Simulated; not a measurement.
# PbSe: levels at named points, part 3 of 4

Aim: the band edges of PbSe at several levels of theory, all at one geometry, and what each level costs.

DFT PBE+D3(BJ), scalar-relativistic, plane waves, PAW. The steps go on from the part before. Steps at another level of theory say so in their titles or inputs.

## (4) Relaxing again on a mesh for the new cell

input.yaml

```yaml
crystal:
  lattice:
    - [12.2685802088, 0.0, 0.0]
    - [0.0, 4.336395979, 0.0]
    - [0.0, 0.0, 4.3379604058]
  atoms:
    - { symbol: Pb, position: [0.6250047282, 0.75, 0.2507004231] }
    - { symbol: Pb, position: [0.8749952718, 0.25, 0.7507004231] }
    - { symbol: Pb, position: [0.3749952718, 0.25, 0.7492995769] }
    - { symbol: Pb, position: [0.1250047282, 0.75, 0.2492995769] }
    - { symbol: Se, position: [0.1249935896, 0.25, 0.7493813403] }
    - { symbol: Se, position: [0.6249935896, 0.25, 0.7506186597] }
    - { symbol: Se, position: [0.3750064104, 0.75, 0.2493813403] }
    - { symbol: Se, position: [0.8750064104, 0.75, 0.2506186597] }
basis:
  ecutwfc: 420
kpoints:
  mp_grid: { grid: [4, 8, 8] }
hamiltonian:
  xc: pbe
  dispersion: d3bj
scf:
  occupations: { method: gaussian, width: 0.02 }
output:
  forces: true
  stress: true
  eigenvalues: true
relax:
  adjacent_minimum: "off"
  f_tol: 0.005
  max_steps: 80
  cell: { stress_tol: 0.05 }
```

Started as:

```sh
$ dft run input.yaml --threads 4 --pin off --max-ram 10240MiB --backend cpu --events-out ev --progress --plain --runs-dir out
```

The log of the run:

```text
Warning: RAYON_NUM_THREADS=4 ignored (pool sized by the plan → 4); use --threads N
Engine: dft, x86_64-unknown-linux-gnu
Pseudopotentials: kind: paw
Pseudopotential: Pb, paw, valence charge 14, recommended cutoff 420 eV (normal), Pb.paw
Pseudopotential: Se, paw, valence charge 16, recommended cutoff 420 eV (normal), Se.paw
Functional definition: PBE
  parameter kappa = 0.804
  parameter beta = 0.06672455060314922
  exchange = pbe_x(kappa = kappa, mu = beta*pi^2/3)
  correlation = pbe_c(beta = beta)
Crystal: 8 atoms, lattice volume = 230.786 Å³
Basis set: ecut = 420 eV, 4513 PW (Γ), exchange–correlation on 180×60×60 points (8 copies of the dense FFT grid, shifted against one another)
Bands: 72, of which v1, the nominal top of the filled ones, is band 60 counted from 1 (59 counted from 0)
Symmetry: 8 space group operations
Space group: Pnma (ITA 62), of the structure as read, at distance tolerance 6.1e-5 Å
k-points: 75 of 256
Non-local potential: Pb, projectors of the file, l = 0: 2, l = 1: 2, l = 2: 2, l = 3: 2
Non-local potential: Se, projectors of the file, l = 0: 2, l = 1: 2, l = 2: 3, l = 3: 1
PAW form: soft (Blöchl's): semilocal exchange-correlation on the pseudo side does not see the compensation charge
PAW one-centre angular grid: Pb, 590 points (default); XC on 64 Gauss nodes
PAW one-centre angular grid: Se, 590 points (default); XC on 64 Gauss nodes
Initial density: superposition of atomic densities (neutral atoms: chi_scale 0, normalization atom), corrected by the library's trained network
Initial wavefunctions: pseudopotential atomic-orbital guess
Functional: x = pbe(κ = 0.804, μ = 0.2195149727645171), c = pbe(β = 0.06672455060314922)
SCF iter   1: F=—  HF=-69509.361759 eV  |F-HF|=—  |Δ(HF+E_count)|=         —  Δρ=5.50e-4  dr2=7.12e-4  ethr=1.77e-3  ⟨swp⟩=6.3  Hψ=20064  notcnv=0  defer=7
preconditioner: auto → Resta (q_TF=auto, 2.447 Å⁻¹)  ε∞=3.3  [insulator: Δε(μ)=0.307 eV  Ē_g=14.484 eV  σ=0.020 eV  W_gap=1.00  n_scr=56 (ndim 8)  ℏωp=21.9 eV  f_vac=0.019  D(μ)=0.00/eV (n_scr^D=0)  ε∞_Penn≈3.3]
SCF iter   2: F=—  HF=-69509.357726 eV  |F-HF|=—  |Δ(HF+E_count)|=   4.03e-3  Δρ=4.15e-4  dr2=2.80e-4  ethr=5.94e-7  ⟨swp⟩=2.5  Hψ=11065  notcnv=0  defer=212
SCF iter   3: F=—  HF=-69509.357830 eV  |F-HF|=—  |Δ(HF+E_count)|=   1.04e-4  Δρ=2.16e-4  dr2=8.39e-5  ethr=2.33e-7  ⟨swp⟩=2.9  Hψ=9730  notcnv=0  defer=212
SCF iter   4: F=—  HF=-69509.357981 eV  |F-HF|=—  |Δ(HF+E_count)|=   1.50e-4  Δρ=5.63e-5  dr2=7.33e-6  ethr=6.99e-8  ⟨swp⟩=2.0  Hψ=6459  notcnv=0  defer=212
SCF iter   5: F=—  HF=-69509.357981 eV  |F-HF|=—  |Δ(HF+E_count)|=   3.97e-7  Δρ=2.31e-5  dr2=1.35e-6  ethr=6.11e-9  ⟨swp⟩=2.0  Hψ=6159  notcnv=0  defer=212
SCF iter   6: F=—  HF=-69509.357982 eV  |F-HF|=—  |Δ(HF+E_count)|=   5.00e-7  Δρ=1.03e-5  dr2=1.94e-7  ethr=1.13e-9  ⟨swp⟩=2.0  Hψ=9459  notcnv=0  defer=212
SCF iter   7: F=-69509.357982 eV  HF=-69509.357982 eV  |F-HF|=2.62e-10  |Δ(HF+E_count)|=   5.06e-8  Δρ=9.94e-7  dr2=1.85e-9  ethr=8.33e-11  ⟨swp⟩=8.8  Hψ=23369  notcnv=0
SCF 1 converged in 7 iterations: F = -69509.357982 eV  dr2 = 1.85e-9
relax step   1: F+E_penalty+E_count = -69509.35798158 eV  Δ(F+E_penalty+E_count) = +0.000e0 eV  max|allowed force component| = 1.345e-3 eV/Å  Δτ_max = 0.0000 Å  P = +0.007 GPa  Ω = 230.786 Å³  (7 SCF iters, dr2 threshold 1.00e-7 eV, accepted)
Initial density: handed on by an earlier stage of this run
Initial wavefunctions: pseudopotential atomic-orbital guess (no wavefunctions were taken with the density)
iter 1 solved again at ethr=1.31e-7 eV; its pass at ethr=3.10e-3 eV (dr2=1.57e-4 eV) is discarded
SCF iter   1: F=—  HF=-69509.357900 eV  |F-HF|=—  |Δ(HF+E_count)|=         —  Δρ=1.01e-6  dr2=2.10e-9  ethr=1.31e-7  ⟨swp⟩=3.1  Hψ=36252  notcnv=0
eigensolver tolerance schedule: the retry pair's looser diagonalisation over-reported the residual by 74775.73 of it (diagonalisation noise at an unbounded share of the residual, at the tolerance the schedule requests for it); recorded, not acted on — ethr = c·dr2/N_el stays at c = 1.0e-1
preconditioner: auto → Resta (q_TF=auto, 2.447 Å⁻¹)  ε∞=3.3  [insulator: Δε(μ)=0.305 eV  Ē_g=14.480 eV  σ=0.020 eV  W_gap=1.00  n_scr=56 (ndim 8)  ℏωp=21.9 eV  f_vac=0.022  D(μ)=0.00/eV (n_scr^D=0)  ε∞_Penn≈3.3]
SCF iter   2: F=—  HF=-69509.357982 eV  |F-HF|=—  |Δ(HF+E_count)|=   8.17e-5  Δρ=5.40e-7  dr2=4.65e-10  ethr=1.75e-12  ⟨swp⟩=3.5  Hψ=14460  notcnv=0
SCF iter   3: F=—  HF=-69509.357982 eV  |F-HF|=—  |Δ(HF+E_count)|=  2.76e-10  Δρ=2.39e-7  dr2=1.10e-10  ethr=1.00e-12  ⟨swp⟩=2.2  Hψ=9626  notcnv=0
SCF iter   4: F=-69509.357982 eV  HF=-69509.357982 eV  |F-HF|=0.00e0  |Δ(HF+E_count)|=  2.04e-10  Δρ=7.75e-8  dr2=1.85e-11  ethr=1.00e-12  ⟨swp⟩=5.0  Hψ=17262  notcnv=0
SCF 2 converged in 4 iterations: F = -69509.357982 eV  dr2 = 1.85e-11
relax step   2: F+E_penalty+E_count = -69509.35798158 eV  Δ(F+E_penalty+E_count) = -7.713e-10 eV  max|allowed force component| = 1.345e-3 eV/Å  Δτ_max = 0.0000 Å  P = +0.007 GPa  Ω = 230.786 Å³  stress off target by 1.40e-2 GPa  SCF on the basis re-selected at this cell (its energy is not comparable with the rows above)  (4 SCF iters)
basis re-selected at this cell: Δ(F+E_penalty+E_count) = -7.713e-10 eV, ΔP = -0.000 GPa vs the last step (what re-selecting the basis moved, of the pressure what is left beyond the Pulay correction that the steps carried, after the strain that the cell walked since its last selection, with what the two solves' SCF thresholds leave and, on support functions, any second-order correction that the steps lacked; it is no measure of the basis error at this ecutwfc). This SCF's stress stands 1.40e-2 GPa from its target on what of the cell is left free (relax.cell.stress_tol is 5.00e-2 GPa) and its largest allowed force component is 1.34e-3 eV/Å (relax.f_tol is 5.00e-3 eV/Å): within both
SCF converged after 4 iterations
Free energy (F): -69509.357982 eV
Harris-Foulkes:  -69509.357982 eV  (|F-HF|=0.00e0)
Internal energy: -69509.357982 eV  (E = F + TS)
E sigma→0 (E₀):  -69509.357982 eV
Fermi energy:    9.082593 eV
--- Per-component energies (eV) ---
  E_band       = -1709.698297
  E_kinetic    = 1624.375830
  E_local      = -14149.766466  (includes V_loc(G=0)·N_el)
  E_nonlocal   = -983.760326
  E_hartree    = 6586.532960
  E_xc         = -1303.094090
  E_vxc        = -925.859907  (∫ρ·V_xc dr)
  E_paw        = -49258.619071  (= ΣΔE_a)
  E_vpaw       = -447.750421  (= ΣTr[D̂ρ^β])
  E_aug_tail   = -0.002497  (compensation charges beyond the density's cutoff)
  E_ewald      = -12022.095678
  E_disp       = -2.928644  (pairwise vdW)
  E_smearing   = -0.000000  (= −TS)
  E_closure    = -0.000000  (closes the sum)
  Σ components = -69509.357982   (vs F -69509.357982, Δ=0.00e0)
--- Forces (eV/Å), atoms counted from 1 ---
  atom   1  Pb    -0.00006268     0.00000000    -0.00134474
  atom   2  Pb     0.00006268     0.00000000    -0.00134474
  atom   3  Pb     0.00006268     0.00000000     0.00134474
  atom   4  Pb    -0.00006268     0.00000000     0.00134474
  atom   5  Se     0.00013881     0.00000000     0.00117569
  atom   6  Se     0.00013881     0.00000000    -0.00117569
  atom   7  Se    -0.00013881     0.00000000     0.00117569
  atom   8  Se    -0.00013881     0.00000000    -0.00117569
  max |Σ_I F_I| component: 2.17e-19 eV/Å
--- Stress (GPa, compression-positive) ---
        0.006070       0.000000       0.000000
        0.000000       0.013982      -0.000000
        0.000000      -0.000000       0.001760
  P = ⅓ Tr σ = 0.0073 GPa (0.073 kbar)
--- Band table (eV; the first three rows and the last of 75) ---
  k-point 0: bands = ["-38.2661", "-38.2661", "-38.2661", "-38.2660", "-38.2660", "-38.2659", "-38.2659", "-38.2659", "-38.2638", "-38.2638", "-38.2638", "-38.2638", "-38.2636", "-38.2636", "-38.2636", "-38.2636", "-38.2636", "-38.2636", "-38.2635", "-38.2635", "-8.0239", "-7.9468", "-7.9468", "-7.9218", "-7.9131", "-7.9131", "-7.9044", "-7.9044", "-7.9043", "-7.9002", "-7.9001", "-7.8908", "-7.8908", "-7.8833", "-7.8833", "-7.8832", "-7.8832", "-7.8815", "-7.8609", "-7.8608", "-4.6147", "-4.0154", "-4.0153", "-3.2049", "1.5691", "1.5741", "1.5744", "2.6236", "3.9965", "5.7303", "5.7338", "6.3555", "6.3555", "6.3587", "6.3588", "7.0750", "7.0774", "7.0779", "7.3163", "7.3167", "11.3272", "11.3277", "12.6521", "13.5016", "13.5018", "13.6262", "13.6282", "13.6290", "13.6768", "13.6772", "13.6774", "13.6777"]
  k-point 1: bands = ["-38.2661", "-38.2661", "-38.2661", "-38.2660", "-38.2660", "-38.2659", "-38.2659", "-38.2659", "-38.2638", "-38.2638", "-38.2638", "-38.2638", "-38.2636", "-38.2636", "-38.2636", "-38.2636", "-38.2636", "-38.2636", "-38.2636", "-38.2635", "-8.0149", "-7.9425", "-7.9425", "-7.9175", "-7.9098", "-7.9098", "-7.9043", "-7.9035", "-7.9028", "-7.9026", "-7.8985", "-7.8985", "-7.8982", "-7.8857", "-7.8842", "-7.8842", "-7.8788", "-7.8788", "-7.8641", "-7.8624", "-4.5361", "-3.9602", "-3.9601", "-3.1992", "1.3515", "1.3520", "1.3536", "2.3631", "4.0997", "5.8639", "5.9708", "6.4789", "6.4790", "6.4984", "6.4985", "6.9580", "7.1742", "7.3327", "7.4712", "7.4717", "11.1007", "11.1012", "12.7290", "12.8007", "12.8864", "12.8865", "12.9982", "13.1423", "13.1427", "13.4703", "14.0076", "14.2031"]
  k-point 2: bands = ["-38.2661", "-38.2661", "-38.2661", "-38.2660", "-38.2659", "-38.2659", "-38.2659", "-38.2659", "-38.2638", "-38.2638", "-38.2638", "-38.2638", "-38.2636", "-38.2636", "-38.2636", "-38.2636", "-38.2636", "-38.2636", "-38.2636", "-38.2635", "-7.9918", "-7.9338", "-7.9338", "-7.9106", "-7.9106", "-7.9091", "-7.9084", "-7.9063", "-7.9035", "-7.9028", "-7.9028", "-7.8976", "-7.8961", "-7.8892", "-7.8838", "-7.8837", "-7.8746", "-7.8746", "-7.8729", "-7.8668", "-4.3107", "-3.8143", "-3.8142", "-3.2149", "0.8480", "0.8482", "0.9234", "1.7718", "4.4002", "6.2368", "6.5593", "6.6064", "6.8122", "6.8123", "6.8436", "6.8439", "7.4100", "7.8943", "7.8947", "7.9331", "10.4874", "10.4875", "11.3027", "11.8939", "11.9539", "11.9541", "12.0663", "12.0665", "12.3199", "12.9352", "13.1918", "14.3515"]
  k-point 74: bands = ["-38.2661", "-38.2661", "-38.2661", "-38.2661", "-38.2659", "-38.2659", "-38.2659", "-38.2659", "-38.2638", "-38.2638", "-38.2638", "-38.2638", "-38.2636", "-38.2636", "-38.2636", "-38.2636", "-38.2635", "-38.2635", "-38.2635", "-38.2635", "-8.0078", "-8.0078", "-8.0078", "-8.0078", "-7.9135", "-7.9135", "-7.9135", "-7.9135", "-7.8897", "-7.8897", "-7.8897", "-7.8897", "-7.8702", "-7.8702", "-7.8702", "-7.8702", "-7.8607", "-7.8607", "-7.8607", "-7.8607", "-3.1903", "-3.1903", "-3.1903", "-3.1903", "1.2255", "1.2255", "1.2255", "1.2255", "4.1992", "4.1992", "4.1992", "4.1992", "5.4042", "5.4042", "5.4042", "5.4042", "6.7170", "6.7170", "6.7170", "6.7170", "12.7456", "12.7456", "12.7456", "12.7456", "13.0619", "13.0619", "13.0619", "13.0619", "14.6261", "14.6261", "14.6261", "14.6261"]
--- Relaxed structure (1 steps of the walk, 1 accepted, 1 SCFs on fresh bases) ---
  F+E_penalty+E_count = -69509.35798158 eV   max|allowed force component| = 1.345e-3 eV/Å   (the final SCF, on the basis selected at the relaxed cell)
  cell:  # Å, volume = 230.7857 Å³
    - [12.2685802088, 0.0, 0.0]
    - [0.0, 4.336395979, 0.0]
    - [0.0, 0.0, 4.3379604058]
  atoms:
    - { symbol: Pb, position: [0.6250047282, 0.7500000000000001, 0.25070042310000007] }
    - { symbol: Pb, position: [0.8749952717999999, 0.25, 0.7507004231] }
    - { symbol: Pb, position: [0.3749952718, 0.25, 0.7492995769000002] }
    - { symbol: Pb, position: [0.1250047282, 0.7500000000000001, 0.24929957690000001] }
    - { symbol: Se, position: [0.1249935896, 0.25, 0.7493813403000001] }
    - { symbol: Se, position: [0.6249935896, 0.25, 0.7506186597] }
    - { symbol: Se, position: [0.3750064104, 0.7500000000000001, 0.24938134030000006] }
    - { symbol: Se, position: [0.8750064104, 0.7500000000000001, 0.2506186597000001] }
```

Run time: 94 s. Hardware: 4 threads of Intel Xeon at 2.50GHz (Skylake/Cascade Lake), shared host; peak memory 1.3 GiB.

Relaxation path:

| step | energy from step 1 (eV/cell) | largest force component (eV/Å) | pressure (GPa) | volume (Å³) |
| --- | --- | --- | --- | --- |
| 1 | 0.0000 | 0.0013 | 0.01 | 230.79 |
| 2 | 0.0000 | 0.0013 | 0.01 | 230.79 |

Step 1 is the start. Step 2 repeats the geometry before it on a plane-wave basis chosen anew for that cell, so its energy need not be comparable with the rows above.

|  | before | after | change |
| --- | --- | --- | --- |
| a (Å) | 12.269 | 12.269 | 0.0 % |
| b (Å) | 4.336 | 4.336 | 0.0 % |
| c (Å) | 4.338 | 4.338 | 0.0 % |
| volume (Å³/atom) | 28.85 | 28.85 | 0.0 % |
| shortest distance (Å) | 3.067 | 3.067 | 0.0 % |
| space group (0.01 Å) | Fm-3m | Fm-3m | same |

## (5) Band edges over the whole zone

input.yaml: that of step 4 with these lines changed.

```diff
@@ -18,2 +18,3 @@
   mp_grid: { grid: [4, 8, 8] }
+  band_path: { path: [VBM, CBM], npoints: 2 }
 hamiltonian:
@@ -27,6 +28 @@
   eigenvalues: true
-relax:
-  adjacent_minimum: "off"
-  f_tol: 0.005
-  max_steps: 80
-  cell: { stress_tol: 0.05 }
```

Started as:

```sh
$ dft run input.yaml --threads 4 --pin off --max-ram 10240MiB --backend cpu --events-out ev --progress --plain --runs-dir out
```

The log of the run (excerpt; [...] marks lines left out):

```text
Warning: RAYON_NUM_THREADS=4 ignored (pool sized by the plan → 4); use --threads N
[...]
Pseudopotentials: kind: paw
Pseudopotential: Pb, paw, valence charge 14, recommended cutoff 420 eV (normal), Pb.paw
Pseudopotential: Se, paw, valence charge 16, recommended cutoff 420 eV (normal), Se.paw
Functional definition: PBE
[...]
Crystal: 8 atoms, lattice volume = 230.786 Å³
[...]
  atom   5  Se     0.00013884     0.00000000     0.00117571
  atom   6  Se     0.00013884     0.00000000    -0.00117571
  atom   7  Se    -0.00013884     0.00000000     0.00117571
  atom   8  Se    -0.00013884     0.00000000    -0.00117571
[...]
--- Stress (GPa, compression-positive) ---
        0.006090       0.000000       0.000000
        0.000000       0.014002      -0.000000
        0.000000      -0.000000       0.001780
  P = ⅓ Tr σ = 0.0073 GPa (0.073 kbar)
--- Band table (eV; the first three rows and the last of 75) ---
[...]
```

It took 2.1 min on 4 threads of Intel Xeon at 2.50GHz (Skylake/Cascade Lake), shared host; peak memory 1.3 GiB.

(Continued in part 4 of 4.)
